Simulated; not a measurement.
# CdSnAs2 (II-IV-V2 ordering on wurtzite lattice): optics inputs, tried as typed

Aim: run 1 optics input for CdSnAs2 (II-IV-V2 ordering on wurtzite lattice) as typed, and read from each log whether it ends well.

Program: an electronic-structure code. Level of theory: plane waves, PAW; settings as the input shows. These are calculated values, not measurements.

4 further runs of the same task are left out: 4 that didn't finish. Runs told in other sessions of the task aren't counted.

## Step 1: The system as given

It takes space group P3m1 (No. 156, trigonal). The conventional cell has a = 4.330 Å, b = 4.330 Å, c = 7.076 Å, α = 90.00°, β = 90.00°, γ = 120.00°. Cd (site symmetry 3m) is surrounded by 4 As at 2.58 to 2.78 Å. Sn (site symmetry 3m) is surrounded by 4 As at 2.56 to 2.73 Å. Around As (site symmetry 3m) lie 3 Sn at 2.73 Å and 1 Cd at 2.78 Å. As (site symmetry 3m) is surrounded by 1 Sn at 2.56 Å and 3 Cd at 2.58 Å.

Coordinates:

```
CELL_PARAMETERS angstrom
4.33010 0.00000 0.00000
-2.16505 3.74997 0.00000
0.00000 0.00000 7.07585
ATOMIC_POSITIONS crystal
Cd 0.33333 0.66667 0.97506
Sn 0.66667 0.33333 0.52265
As 0.33333 0.66667 0.36757
As 0.66667 0.33333 0.88472
```

Cell and atoms come from an earlier r2SCAN relaxation. No run includes spin-orbit coupling, which matters for Sn.

## Step 2: Try 1

File input.yaml:

```yaml
crystal:
  lattice:
    - [4.330096985, 0.0, 0.0]
    - [-2.1650484925, 3.7499739899, 0.0]
    - [0.0, 0.0, 7.0758528154]
  atoms:
    - { symbol: Cd, position: [0.3333333333, 0.6666666667, -0.0249435654] }
    - { symbol: Sn, position: [0.6666666667, 0.3333333333, 0.5226451696] }
    - { symbol: As, position: [0.3333333333, 0.6666666667, 0.3675737405] }
    - { symbol: As, position: [0.6666666667, 0.3333333333, 0.8847246554] }
kpoints:
  mp_grid: { grid: [6, 6, 2] }
hamiltonian:
  xc: pbe
scf:
  occupations: { method: fermi_dirac, width: 0.02 }
output:
  optics:
    e_range: [12, 0]
    de: 0.2
    sigma: 0.03
    scissors: 0
    scheme: fermi_dirac
    drude_damping: 0.02
    bands: scf
```

Run with:

```console
> dft run input.yaml --threads 4 --pin off --max-ram 3686MiB --backend cpu --events-out ev --progress --plain --runs-dir out
```

The program printed:

```text
Error: invalid value for `output.optics.e_range`: [12, 0] eV must be finite with min < max
```

It took 0.05 s on 4 threads of Arm Neoverse V2, shared host; peak memory 0.088 GiB.

What is wrong: The program refused the input. The photon range runs backwards. Cure: put the lower energy first.

## Step 3: Summary

```tsv
try	settings	ended	fault	time
1	PBE, 6×6×2, fermi-dirac width 0.03 eV, scissors 0 eV	refused	the photon range runs backwards	0.05 s
```

In words: 1 refused. No run passed without a fault or warning, so no result is quoted.
